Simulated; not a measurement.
**ZnW2Br4: a trial structure relaxed**

Where does this trial cell of ZnW2Br4 go when cell and atoms are let free?

Computed with an electronic-structure code (DFT PBE+D3(BJ), scalar-relativistic, plane waves, PAW, unless a step's input says otherwise).

1 further run of the same task is left out (set aside as unsound or not needed).

### 1 Starting point

The structure is trigonal, space group P-3m1 (No. 164). The conventional cell has a = 3.767 Å, b = 3.767 Å, c = 12.435 Å, α = 90.00°, β = 90.00°, γ = 120.00°. Zn (site symmetry -3m) has 6 Br at 2.67 Å as nearest neighbours. W (site symmetry 3m) has 6 Br at 2.67 Å as nearest neighbours. Br (site symmetry 3m) is surrounded by 3 Zn at 2.67 Å and 3 W at 2.67 Å. Br (site symmetry 3m) has 3 W at 2.67 Å as nearest neighbours.

Coordinates:

```cif
data_structure
_symmetry_space_group_name_H-M 'P-3m1'
_symmetry_Int_Tables_number 164
_cell_length_a 3.7667
_cell_length_b 3.7667
_cell_length_c 12.4348
_cell_angle_alpha 90.000
_cell_angle_beta 90.000
_cell_angle_gamma 120.000
_cell_volume 152.79
loop_
_atom_site_label
_atom_site_type_symbol
_atom_site_symmetry_multiplicity
_atom_site_Wyckoff_symbol
_atom_site_fract_x
_atom_site_fract_y
_atom_site_fract_z
_atom_site_occupancy
Zn1 Zn 1 b 0.00000 0.00000 0.50000 1
W1 W 2 c 0.00000 0.00000 0.74954 1
Br1 Br 2 d 0.33333 0.66667 0.62477 1
Br2 Br 2 d 0.66667 0.33333 0.87430 1
```

Recipe of the guess: close-packed anion layers stacked ABAB|A, with sites between them filled layer by layer (P-3m1, No. 164). Lengths come from tabulated atomic sizes and are only a guess.

### 2 The guess as it stands, on a coarse mesh

Contents of input.yaml:

```yaml
crystal:
  lattice:
    - [3.76665218, 0.0, 0.0]
    - [-1.88332609, 3.26201648, 0.0]
    - [0.0, 0.0, 12.43484756]
  atoms:
    - { symbol: Zn, position: [0.0, 0.0, 0.5] }
    - { symbol: W, position: [0.0, 0.0, 0.74953652] }
    - { symbol: W, position: [0.0, 0.0, 0.25046348] }
    - { symbol: Br, position: [0.33333333, 0.66666667, 0.62476826] }
    - { symbol: Br, position: [0.66666667, 0.33333333, 0.87430477] }
    - { symbol: Br, position: [0.33333333, 0.66666667, 0.12569523] }
    - { symbol: Br, position: [0.66666667, 0.33333333, 0.37523174] }
basis:
  ecutwfc: 420
kpoints:
  mp_grid: { grid: [6, 6, 2] }
hamiltonian:
  xc: pbe
  dispersion: d3bj
scf:
  occupations: { method: gaussian, width: 0.1 }
  lower_state_search: "off"
output:
  forces: true
  stress: true
  eigenvalues: true
```

Launch:

```
dft run input.yaml --threads 1 --pin off --max-ram 2560MiB --backend cpu --events-out ev --progress --plain --runs-dir out
```

Log, cut to the lines that bear on the results:

```text
[...]
SCF converged after 8 iterations
Free energy (F): -35218.144803 eV
[...]
E sigma→0 (E₀):  -35218.128894 eV
Entropy (-TS):   -0.031818 eV (-4.545 meV/atom)
Fermi energy:    11.150880 eV
[...]
--- Forces (eV/Å), atoms counted from 1 ---
  atom   1  Zn     0.00000000     0.00000000     0.00000000
  atom   2  W     -0.00000000     0.00000000     0.20899022
  atom   3  W      0.00000000    -0.00000000    -0.20899022
  atom   4  Br    -0.00000000     0.00000000     1.67216854
  atom   5  Br     0.00000000     0.00000000    -0.45598001
  atom   6  Br     0.00000000    -0.00000000     0.45598001
  atom   7  Br     0.00000000    -0.00000000    -1.67216854
[...]
--- Stress (GPa, compression-positive) ---
       -2.049787      -0.000000      -0.000000
       -0.000000      -2.049787      -0.000000
       -0.000000      -0.000000       1.681732
  P = ⅓ Tr σ = -0.8059 GPa (-8.059 kbar)
--- Band table (eV; the first three rows and the last of 14) ---
[...]
```

It took 8.1 s on 1 thread of Intel Xeon at 2.70GHz, shared host; peak memory 0.45 GiB.

The probe gives pressure -0.8 GPa, largest force 1.67 eV/Å, gap on this mesh none (metal). A cheap, loose relaxation comes first.

(Part 1 of 3 ends here.)
